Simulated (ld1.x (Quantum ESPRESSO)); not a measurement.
**A PAW potential for holmium, from input to tests**

Task: generate the file, and judge it by its errors in other configurations, its logarithmic derivatives, its ghosts and its cutoff.

Method: ld1.x (Quantum ESPRESSO) 7.5, PBEsol, scalar-relativistic.

### 1 Settings

The settings as typed:

| Item | Value |
| --- | --- |
| element | holmium (Ho, Z = 67) |
| type | PAW |
| frozen core | [Kr] 4d10 |
| valence charge | 21 |
| reference configuration | 4f11 5s2 5p6 5d0 6s1.5 6p0 (charge +0.5) |
| partial waves | 5s (bound): rcut 1.95, rcutus 2.30 bohr; 6s (bound): rcut 1.95, rcutus 2.30 bohr; 5p (bound): rcut 2.55, rcutus 3.10 bohr; 6p (bound, empty): rcut 2.55, rcutus 3.10 bohr; 5d (bound, empty): rcut 2.30, rcutus 3.05 bohr; 5d channel at 0.05 Ry: rcut 2.30, rcutus 3.05 bohr; 4f (bound): rcut 0.60, rcutus 0.65 bohr; 4f channel at 0.15 Ry: rcut 0.60, rcutus 0.65 bohr |
| local potential | all-electron potential smoothed inside 2.75 bohr (lloc = -1) |
| core correction | Bessel-smoothed model core inside 0.35 bohr |
| augmentation charge | PSQ, inside the norm-conserving radii |

### 2 Generating the potential

Input file Ho.in:

```
 &input
   title='Ho', zed=67., rel=1, dft='PBESOL', iswitch=3,
   config='[Xe] 4f11 5d0 6s1.5 6p0',
   nld=4, rlderiv=3.35, eminld=-6.0, emaxld=5.0, deld=0.02
 /
 &inputp
   pseudotype=3, lpaw=.true., tm=.true., lloc=-1, rcloc=2.75,
   nlcc=.true., new_core_ps=.true., rcore=0.35,
   which_augfun='PSQ', rmatch_augfun_nc=.true.,
   file_pseudopw='Ho.UPF', file_wfcaegen='ae.wfc', file_wfcncgen='nc.wfc', file_beta='beta', file_chi='chi', file_wfcusgen='us.wfc'
 /
8
5S  1  0   2.00   0.00  1.95  2.30  0.0
6S  2  0   1.50   0.00  1.95  2.30  0.0
5P  2  1   6.00   0.00  2.55  3.10  0.0
6P  3  1   0.00   0.00  2.55  3.10  0.0
5D  3  2   0.00   0.00  2.30  3.05  0.0
5D  3  2   0.00   0.05  2.30  3.05  0.0
4F  4  3  11.00   0.00  0.60  0.65  0.0
4F  4  3   0.00   0.15  0.60  0.65  0.0
 &test
   configts(1)='4f11 5s2 5p6 5d0 6s1.5 6p0'
 /
```

Launch:

```bash
$ ld1.x < Ho.in > Ho.out
```

Output in Ho.out (without the banner and most projector matrices):

```text
     Program LD1 v.7.5
     --------------------------- All-electron run ----------------------------

     Ho
     scalar relativistic calculation

     atomic number is 67.00
     dft =PBESOL   lsd =0 sic =0 latt =0  beta=0.20 tr2=1.0E-14
     Exchange-correlation= PBESOL
                           (   1   4  10   8   0   0   0)
     mesh =1265 r(mesh) =  99.01857 a.u. xmin = -7.00 dx = 0.01250
     1 Ry =  13.60569312 eV, c = 137.03599908

     n l     nl                  e(Ry)          e(Ha)          e(eV)
     1 0     1S 1( 2.00)     -4077.8362     -2038.9181    -55481.7886
     2 0     2S 1( 2.00)      -682.2922      -341.1461     -9283.0584
     2 1     2P 1( 6.00)      -604.5151      -302.2576     -8224.8472
     3 0     3S 1( 2.00)      -152.5450       -76.2725     -2075.4810
     3 1     3P 1( 6.00)      -128.7826       -64.3913     -1752.1763
     4 0     4S 1( 2.00)       -30.2930       -15.1465      -412.1576
     4 1     4P 1( 6.00)       -22.4734       -11.2367      -305.7662
     3 2     3D 1(10.00)       -98.6315       -49.3158     -1341.9500
     5 0     5S 1( 2.00)        -3.9365        -1.9682       -53.5583
     5 1     5P 1( 6.00)        -2.1338        -1.0669       -29.0324
     4 2     4D 1(10.00)       -11.9164        -5.9582      -162.1303
     4 3     4F 1(11.00)        -0.4626        -0.2313        -6.2939
     5 2     5D 1( 0.00)        -0.2777        -0.1388        -3.7780
     6 0     6S 1( 1.50)        -0.4632        -0.2316        -6.3016
     6 1     6P 1( 0.00)        -0.2344        -0.1172        -3.1885

     final scf error:  7.0E-15 reached in  28 iterations

     Etot =  -25224.313516 Ry,  -12612.156758 Ha, -343194.268938 eV

     Ekin =   27280.863435 Ry,   13640.431717 Ha,  371175.056025 eV
     Encl =  -61813.273068 Ry,  -30906.636534 Ha, -841012.424295 eV
     Eh   =    9840.228990 Ry,    4920.114495 Ha,  133883.135899 eV
     Exc  =    -532.132873 Ry,    -266.066436 Ha,   -7240.036568 eV

     normalization and overlap integrals

     s(1S/1S) =  1.000000  <r> =   0.0207  <r2> =    0.0006  r(max) =   0.0132
     s(2S/2S) =  1.000000  <r> =   0.0881  <r2> =    0.0092  r(max) =   0.0749
     s(2P/2P) =  1.000000  <r> =   0.0781  <r2> =    0.0074  r(max) =   0.0605
     s(3S/3S) =  1.000000  <r> =   0.2299  <r2> =    0.0604  r(max) =   0.2113
     s(3P/3P) =  1.000000  <r> =   0.2289  <r2> =    0.0607  r(max) =   0.2086
     s(4S/4S) =  1.000000  <r> =   0.5189  <r2> =    0.3040  r(max) =   0.4821
     s(4P/4P) =  1.000000  <r> =   0.5503  <r2> =    0.3446  r(max) =   0.5068
     s(3D/3D) =  1.000000  <r> =   0.2079  <r2> =    0.0507  r(max) =   0.1687
     s(5S/5S) =  1.000000  <r> =   1.2764  <r2> =    1.8366  r(max) =   1.1278
     s(5P/5P) =  1.000000  <r> =   1.5198  <r2> =    2.6357  r(max) =   1.2941
     s(4D/4D) =  1.000000  <r> =   0.5966  <r2> =    0.4134  r(max) =   0.5261
     s(4F/4F) =  1.000000  <r> =   0.8529  <r2> =    1.0148  r(max) =   0.5261
     s(5D/5D) =  1.000000  <r> =   3.0545  <r2> =   11.6002  r(max) =   2.0551
     s(6S/6S) =  1.000000  <r> =   3.8362  <r2> =   16.6500  r(max) =   3.3046
     s(6P/6P) =  1.000000  <r> =   5.1681  <r2> =   30.3625  r(max) =   4.4053

     ------------------------ End of All-electron run ------------------------

     --------------------- Generating PAW atomic setup --------------------

      Generating local potential from pseudized AE potential:
      Matching radius rcloc =   2.7500

      Local pseudo, rcloc= 2.774 Estimated cut-off energy=     3.12 Ry

      Computing core charge for nlcc:

       r > 0.35 : true rho core
      Core charge pseudized with two Bessel functions
      Integrated core pseudo-charge :  30.66
      Wfc-us  5S rcutus= 2.329  Estimated cut-off energy=    10.47 Ry
      Wfc-us  6S rcutus= 2.329  Estimated cut-off energy=    21.36 Ry
      Wfc-us  5P rcutus= 3.066  Estimated cut-off energy=     9.42 Ry
      Wfc-us  6P rcutus= 3.066  Estimated cut-off energy=    17.74 Ry
      Wfc-us  5D rcutus= 3.066  Estimated cut-off energy=    12.10 Ry
      Wfc-us  5D rcutus= 3.066  Estimated cut-off energy=    13.83 Ry
      Wfc-us  4F rcutus= 0.651  Estimated cut-off energy=   363.79 Ry
      Wfc-us  4F rcutus= 0.651  Estimated cut-off energy=   365.55 Ry

     Required augmentation: PSQ   radius:    3.100000

     Q pseudized with Bessel functions
     Expected ecutrho=    1611.5399 due to l1=  3   l2=  3

     Estimated PAW energy = -821.253416 Ryd

     The PAW screened D coefficients
    -0.66807     0.89480     0.00000     0.00000     0.00000     0.00000
     0.00000     0.00000
     0.89480     0.33499     0.00000     0.00000     0.00000     0.00000
     0.00000     0.00000
     0.00000     0.00000    -1.67814     0.18852     0.00000     0.00000
     0.00000     0.00000
     0.00000     0.00000     0.18852    -0.25404     0.00000     0.00000
     0.00000     0.00000
     0.00000     0.00000     0.00000     0.00000    -0.19323    -0.13072
     0.00000     0.00000
     0.00000     0.00000     0.00000     0.00000    -0.13072    -0.08542
     0.00000     0.00000
     0.00000     0.00000     0.00000     0.00000     0.00000     0.00000
   -27.10983   -20.09264
     0.00000     0.00000     0.00000     0.00000     0.00000     0.00000
   -20.09264   -15.00558

     The PAW descreened D coefficients (US)
    -1.01950    -0.34789     0.00000     0.00000     0.00000     0.00000
     0.00000     0.00000
    -0.34789    -1.22682     0.00000     0.00000     0.00000     0.00000
     0.00000     0.00000
     0.00000     0.00000     2.03500    -0.38477     0.00000     0.00000
     0.00000     0.00000
     0.00000     0.00000    -0.38477    -4.30525     0.00000     0.00000
     0.00000     0.00000
     0.00000     0.00000     0.00000     0.00000    -0.05689     0.03345
     0.00000     0.00000
     0.00000     0.00000     0.00000     0.00000     0.03345     0.07231
     0.00000     0.00000
     0.00000     0.00000     0.00000     0.00000     0.00000     0.00000
   -25.82830   -19.13482
     0.00000     0.00000     0.00000     0.00000     0.00000     0.00000
   -19.13482   -14.28485

     ------------------- End of pseudopotential generation -------------------

     [... the all-electron block is printed once more ...]


     Computing logarithmic derivative in   3.36718
     Computing logarithmic derivative in   3.36718
     Computing the partial wave expansion
     R is outside the sphere for l=    0 j= 0.00
     R is outside the sphere for l=    0 j= 0.00
     R is outside the sphere for l=    1 j= 0.00
     R is outside the sphere for l=    1 j= 0.00
     R is outside the sphere for l=    2 j= 0.00
     R is outside the sphere for l=    2 j= 0.00
     R is outside the sphere for l=    3 j= 0.00
     R is outside the sphere for l=    3 j= 0.00

     ---------------------- Testing the pseudopotential ----------------------

     Ho
     scalar relativistic calculation

     atomic number is 67.00   valence charge is 21.00
     dft = SLA  PW   PSX  PSC   lsd =0 sic =0 latt =0  beta=0.20 tr2=1.0E-14
     mesh =1265 r(mesh) =  99.01857 xmin = -7.00 dx = 0.01250

     n l     nl             e AE (Ry)        e PS (Ry)    De AE-PS (Ry)
     4 3     4F   1(11.00)       -0.46260       -0.46266        0.00006
     1 0     5S   1( 2.00)       -3.93646       -3.93651        0.00005
     2 1     5P   1( 6.00)       -2.13384       -2.13388        0.00005
     3 2     5D   1( 0.00)       -0.27768       -0.27771        0.00003
     2 0     6S   1( 1.50)       -0.46316       -0.46318        0.00002
     3 1     6P   1( 0.00)       -0.23435       -0.23437        0.00002

     eps = 2.6E-15  iter =  9

     Etot =  -25224.313516 Ry,  -12612.156758 Ha, -343194.268938 eV
     Etotps =  -821.253425 Ry,    -410.626713 Ha,  -11173.722079 eV

     Ekin =     637.016380 Ry,     318.508190 Ha,    8667.049375 eV
     Encl =   -1247.901103 Ry,    -623.950552 Ha,  -16978.559456 eV
     Ehrt =     321.764077 Ry,     160.882038 Ha,    4377.823287 eV
     Ecxc =    -532.132778 Ry,    -266.066389 Ha,   -7240.035284 eV
     (Ecc =    -150.419824 Ry,     -75.209912 Ha,   -2046.565970 eV)

     ---------------------- End of pseudopotential test ----------------------
```

Wall time 3.6 s (1 thread of AMD EPYC 7R13, shared host). This counts the later configuration tests of the new file too.

Partial waves on a coarse radial grid (AE all-electron, PS pseudo):

```csv
r (bohr),4f AE,4f PS
0.155,0.2743,0.0593
0.310,0.8403,0.5343
0.465,1.0861,1.0488
0.620,1.0717,1.0721
0.775,0.9566,0.9566
0.930,0.8214,0.8214
1.085,0.6954,0.6954
1.240,0.5865,0.5865
1.395,0.4950,0.4950
1.550,0.4190,0.4190
1.705,0.3560,0.3560
1.860,0.3038,0.3038
2.015,0.2604,0.2604
2.170,0.2242,0.2242
2.325,0.1938,0.1938
2.480,0.1683,0.1683
2.635,0.1467,0.1467
2.790,0.1285,0.1285
2.945,0.1129,0.1129
3.100,0.0996,0.0996
3.255,0.0881,0.0881
3.410,0.0782,0.0782
3.565,0.0695,0.0695
3.720,0.0620,0.0620
3.875,0.0553,0.0553
4.030,0.0494,0.0494
```

### 3 Transferability test

Input file Ho.test.in:

```
 &input
   title='Ho', zed=67., rel=1, dft='PBESOL', iswitch=2,
   config='[Xe] 4f11 5d0 6s1.5 6p0'
 /
 &test
   file_pseudo='Ho.UPF', nconf=8,
   configts(1)='4f11 5s2 5p6 5d0 6s1.5 6p0',
   configts(2)='4f11 5s2 5p6 5d0 6s2 6p0',
   configts(3)='4f11 5s2 5p6 5d0 6s1 6p0',
   configts(4)='4f11 5s2 5p6 5d0 6s0 6p0',
   configts(5)='4f11 5s2 5p6 5d0 6s0 6p2',
   configts(6)='4f11 5s1 5p6 5d0 6s2 6p0',
   configts(7)='4f10 5s2 5p6 5d0 6s0 6p0',
   configts(8)='4f10 5s2 5p6 5d1 6s2 6p0'
 /
```

Launch:

```bash
$ ld1.x < Ho.test.in > Ho.test.out
```

Ho.test.out, the pseudopotential blocks:

```text
     ---------------------- Testing the pseudopotential ----------------------

     Ho
     scalar relativistic calculation

     atomic number is 67.00   valence charge is 21.00
     dft =SLA  PW   PSX  PSC   lsd =0 sic =0 latt =0  beta=0.20 tr2=1.0E-14
     mesh =1265 r(mesh) =  99.01857 xmin = -7.00 dx = 0.01250

     n l     nl             e AE (Ry)        e PS (Ry)    De AE-PS (Ry)
     4 3     4F   1(11.00)       -0.46260       -0.46266        0.00006
     1 0     5S   1( 2.00)       -3.93646       -3.93651        0.00005
     2 1     5P   1( 6.00)       -2.13384       -2.13388        0.00005
     3 2     5D   1( 0.00)       -0.27768       -0.27771        0.00003
     2 0     6S   1( 1.50)       -0.46316       -0.46318        0.00002
     3 1     6P   1( 0.00)       -0.23435       -0.23437        0.00002

     eps = 6.8E-16  iter =  8

     Etot =  -25224.313516 Ry,  -12612.156758 Ha, -343194.268938 eV
     Etotps =  -821.253424 Ry,    -410.626712 Ha,  -11173.722070 eV

     Ekin =     637.016380 Ry,     318.508190 Ha,    8667.049387 eV
     Encl =   -1247.901103 Ry,    -623.950552 Ha,  -16978.559456 eV
     Ehrt =     321.764077 Ry,     160.882038 Ha,    4377.823284 eV
     Ecxc =    -532.132778 Ry,    -266.066389 Ha,   -7240.035284 eV
     (Ecc =    -150.419824 Ry,     -75.209912 Ha,   -2046.565970 eV)

     ---------------------- End of pseudopotential test ----------------------

     ---------------------- Testing the pseudopotential ----------------------

     Ho
     scalar relativistic calculation

     atomic number is 67.00   valence charge is 21.00
     dft =SLA  PW   PSX  PSC   lsd =0 sic =0 latt =0  beta=0.20 tr2=1.0E-14
     mesh =1265 r(mesh) =  99.01857 xmin = -7.00 dx = 0.01250

     n l     nl             e AE (Ry)        e PS (Ry)    De AE-PS (Ry)
     4 3     4F   1(11.00)       -0.23422       -0.23508        0.00086
     1 0     5S   1( 2.00)       -3.70564       -3.70599        0.00035
     2 1     5P   1( 6.00)       -1.90334       -1.90367        0.00033
     3 2     5D   1( 0.00)       -0.07781       -0.07789        0.00008
     2 0     6S   1( 2.00)       -0.27972       -0.27980        0.00007
     3 1     6P   1( 0.00)       -0.08283       -0.08284        0.00001

     eps = 4.2E-17  iter = 18

     Etot =  -25224.498643 Ry,  -12612.249321 Ha, -343196.787714 eV
     Etotps =  -821.438631 Ry,    -410.719316 Ha,  -11176.241935 eV
     dEtot_ae =      -0.185127 Ry
     dEtot_ps =      -0.185207 Ry,   Delta E=       0.000080 Ry

     Ekin =     637.116667 Ry,     318.558334 Ha,    8668.413861 eV
     Encl =   -1252.763790 Ry,    -626.381895 Ha,  -17044.719688 eV
     Ehrt =     326.477345 Ry,     163.238673 Ha,    4441.950574 eV
     Ecxc =    -532.268854 Ry,    -266.134427 Ha,   -7241.886682 eV
     (Ecc =    -150.419824 Ry,     -75.209912 Ha,   -2046.565970 eV)

     ---------------------- End of pseudopotential test ----------------------

     ---------------------- Testing the pseudopotential ----------------------

     Ho
     scalar relativistic calculation

     atomic number is 67.00   valence charge is 21.00
     dft =SLA  PW   PSX  PSC   lsd =0 sic =0 latt =0  beta=0.20 tr2=1.0E-14
     mesh =1265 r(mesh) =  99.01857 xmin = -7.00 dx = 0.01250

     n l     nl             e AE (Ry)        e PS (Ry)    De AE-PS (Ry)
     4 3     4F   1(11.00)       -0.71335       -0.71250       -0.00085
     1 0     5S   1( 2.00)       -4.19017       -4.18987       -0.00029
     2 1     5P   1( 6.00)       -2.38671       -2.38644       -0.00027
     3 2     5D   1( 0.00)       -0.49837       -0.49830       -0.00006
     2 0     6S   1( 1.00)       -0.65706       -0.65702       -0.00004
     3 1     6P   1( 0.00)       -0.39781       -0.39809        0.00028

     eps = 6.6E-15  iter = 13

     Etot =  -25224.033918 Ry,  -12612.016959 Ha, -343190.464806 eV
     Etotps =  -820.973710 Ry,    -410.486855 Ha,  -11169.916359 eV
     dEtot_ae =       0.279599 Ry
     dEtot_ps =       0.279715 Ry,   Delta E=      -0.000116 Ry

     Ekin =     636.852664 Ry,     318.426332 Ha,    8664.821907 eV
     Encl =   -1242.536177 Ry,    -621.268089 Ha,  -16905.565921 eV
     Ehrt =     316.701519 Ry,     158.350759 Ha,    4308.943673 eV
     Ecxc =    -531.991715 Ry,    -265.995858 Ha,   -7238.116019 eV
     (Ecc =    -150.419824 Ry,     -75.209912 Ha,   -2046.565970 eV)

     ---------------------- End of pseudopotential test ----------------------

     ---------------------- Testing the pseudopotential ----------------------

     Ho
     scalar relativistic calculation

     atomic number is 67.00   valence charge is 21.00
     dft =SLA  PW   PSX  PSC   lsd =0 sic =0 latt =0  beta=0.20 tr2=1.0E-14
     mesh =1265 r(mesh) =  99.01857 xmin = -7.00 dx = 0.01250

     n l     nl             e AE (Ry)        e PS (Ry)    De AE-PS (Ry)
     4 3     4F   1(11.00)       -1.27202       -1.26962       -0.00239
     1 0     5S   1( 2.00)       -4.75600       -4.75516       -0.00085
     2 1     5P   1( 6.00)       -2.94826       -2.94766       -0.00059
     3 2     5D   1( 0.00)       -0.98869       -0.98824       -0.00045
     2 0     6S   1( 0.00)       -1.06666       -1.06668        0.00002
     3 1     6P   1( 0.00)       -0.73905       -0.74188        0.00283

     eps = 8.0E-15  iter = 13

     Etot =  -25223.174249 Ry,  -12611.587125 Ha, -343178.768425 eV
     Etotps =  -820.113771 Ry,    -410.056886 Ha,  -11158.216294 eV
     dEtot_ae =       1.139267 Ry
     dEtot_ps =       1.139653 Ry,   Delta E=      -0.000387 Ry

     Ekin =     636.417173 Ry,     318.208586 Ha,    8658.896748 eV
     Encl =   -1230.592377 Ry,    -615.296188 Ha,  -16743.062237 eV
     Ehrt =     305.778009 Ry,     152.889005 Ha,    4160.321759 eV
     Ecxc =    -531.716576 Ry,    -265.858288 Ha,   -7234.372565 eV
     (Ecc =    -150.419824 Ry,     -75.209912 Ha,   -2046.565970 eV)

     ---------------------- End of pseudopotential test ----------------------
```

4 tests gave no usable energy difference (4f11 5s2 5p6 5d0 6s0 6p2; 4f11 5s1 5p6 5d0 6s2 6p0; 4f10 5s2 5p6 5d0 6s0 6p0; 4f10 5s2 5p6 5d1 6s2 6p0); the test run stopped with "negative rho".

Excitation and ionisation energies from 4f11 5s2 5p6 5d0 6s1.5 6p0, with the error of the potential.

| valence configuration | charge | ΔE all-electron (eV) | error AE − PS (meV) |
| --- | --- | --- | --- |
| 4f11 5s2 5p6 5d0 6s2 6p0 | 0 | -2.519 | +1.1 |
| 4f11 5s2 5p6 5d0 6s1 6p0 | +1 | 3.804 | -1.6 |
| 4f11 5s2 5p6 5d0 6s0 6p0 | +2 | 15.501 | -5.3 |

### 4 Scattering by logarithmic derivatives

Taken from the files of the generation run. The phase is arctan(r·u′/u) with u = r·R, unwrapped, with energies in Ry. A pole is an energy at which the radial function vanishes at the test radius. The pseudo phase is shifted by a multiple of π to meet the all-electron one at the reference energy. Levels narrower than the energy grid can be missing from the poles. The last column is the largest difference on the grid between −1 and +1 Ry.

| channel | radius (bohr) | reference (Ry) | poles AE | poles PS | window around the reference with phases within 0.05 rad (Ry) | largest difference near zero (rad) |
| --- | --- | --- | --- | --- | --- | --- |
| s | 3.37 | -0.46 | -3.92, 1.00 | -3.92, 0.94, 4.21 | below 1.9 | 0.007 |
| p | 3.37 | -0.23 | -2.09, 2.05 | -2.09, 1.12 | below 0.1 | 0.167 |
| d | 3.37 | -0.28 | 0.18, 3.98 | 0.18, 3.74 | below 1.7 | 0.000 |
| f | 3.37 | -0.46 | -0.45, 2.48 | -0.45, 2.50 | below 3.9 | 0.000 |

Phases (rad) along the scan:

```csv
E (Ry),p AE,p PS,d AE,d PS
-6.00,1.442,1.439,1.447,1.447
-5.48,1.435,1.432,1.441,1.441
-4.96,1.427,1.423,1.434,1.434
-4.44,1.417,1.413,1.425,1.425
-3.92,1.404,1.399,1.415,1.415
-3.40,1.387,1.381,1.403,1.403
-2.88,1.359,1.352,1.386,1.386
-2.36,1.265,1.254,1.364,1.364
-1.84,-1.755,-1.761,1.330,1.330
-1.32,-1.840,-1.848,1.268,1.268
-0.80,-1.947,-1.953,1.099,1.099
-0.28,-2.214,-2.214,-0.660,-0.661
0.24,-3.365,-3.488,-1.603,-1.603
0.76,-4.348,-4.509,-1.795,-1.795
1.28,-4.580,-4.777,-2.073,-2.077
1.80,-4.680,-5.024,-3.320,-3.373
2.32,-4.744,-5.767,-4.343,-4.367
2.84,-4.801,-7.169,-4.557,-4.575
3.36,-4.870,-7.526,-4.647,-4.666
3.88,-4.990,-7.649,-4.703,-4.728
4.40,-5.364,-7.712,-4.748,-4.786
4.92,-6.970,-7.751,-4.793,-4.864
```

### 5 Plane-wave convergence, by spherical Bessel functions

This step uses the generator's waves and projectors in a separate script. Basis: spherical Bessel functions vanishing at 20 bohr, q² up to the cutoff; potential fixed at the reference.

All-electron valence levels (Ry): 5s -3.9365, 6s -0.4632, 5p -2.1338, 6p -0.2344, 5d -0.2777, 4f -0.4626. The lowest levels of each channel (Ry) by cutoff; the last column sums, over occupied levels, occupation times the distance from the level at 400 Ry. A positive value at high cutoff is not a bound level.

```csv
cutoff (Ry),s #1,s #2,p #1,p #2,d #1,f #1,Σ f·Δε (mRy)
8,-3.9299,-0.4234,-2.1330,-0.1919,-0.2733,0.0182,5329.8
18,-3.9363,-0.4627,-2.1338,-0.2337,-0.2777,0.0182,5252.3
35,-3.9365,-0.4632,-2.1338,-0.2344,-0.2777,0.0182,5251.2
55,-3.9365,-0.4632,-2.1338,-0.2344,-0.2777,0.0182,5251.1
90,-3.9365,-0.4632,-2.1338,-0.2344,-0.2777,0.0181,5250.9
140,-3.9365,-0.4632,-2.1338,-0.2344,-0.2777,0.0181,5250.2
230,-3.9365,-0.4632,-2.1338,-0.2344,-0.2777,-0.3099,1642.4
400,-3.9365,-0.4632,-2.1338,-0.2344,-0.2777,-0.4592,0.0
```

The sum stays within 10 mRy only somewhere over 300 Ry and within 1 mRy only somewhere over 300 Ry. The sum leaves out empty levels, which can need more. Ghost test: no level below the all-electron spectrum of its channel (s, p, d, f tested).

### 6 Results

```
                                                quantity                                                      value
               cutoffs for 10 and 1 mRy, occupied levels                                over 300 Ry and over 300 Ry
                                            bound ghosts                                                 none found
                            largest test error (AE − PS)  -5.3 meV, for 4f11 5s2 5p6 5d0 6s0 6p0 (4 tests unsolved)
largest phase difference near zero energy, channels read                                                  0.167 rad
         lowest eigenvalue of the overlap (Bessel basis)                                                  0.026 (p)
               density cutoff estimated by the generator                                                    1612 Ry
```

The worst unpolarised test, 4f11 5s2 5p6 5d0 6s0 6p0, is off by 5.3 meV on 15.5 eV; by total energies transferability rates as good where solved. The test run broke off, so later configurations gave nothing; the verdict rests on few tests. It counts as very hard, with over 300 Ry needed at the looser tolerance. The slowest occupied level is 4f: taken alone it needs over 300 Ry to come within 1 mRy, against 18 Ry for 6s. No bound ghost shows below the valence levels. Near zero energy the largest phase difference among the channels read is 0.17 rad, in the p channel. In the p channel the atom's pole at 2.05 Ry sits lower, at 1.12 Ry, in the pseudo curve. These are tests on the free atom; a crystal test is still owed.
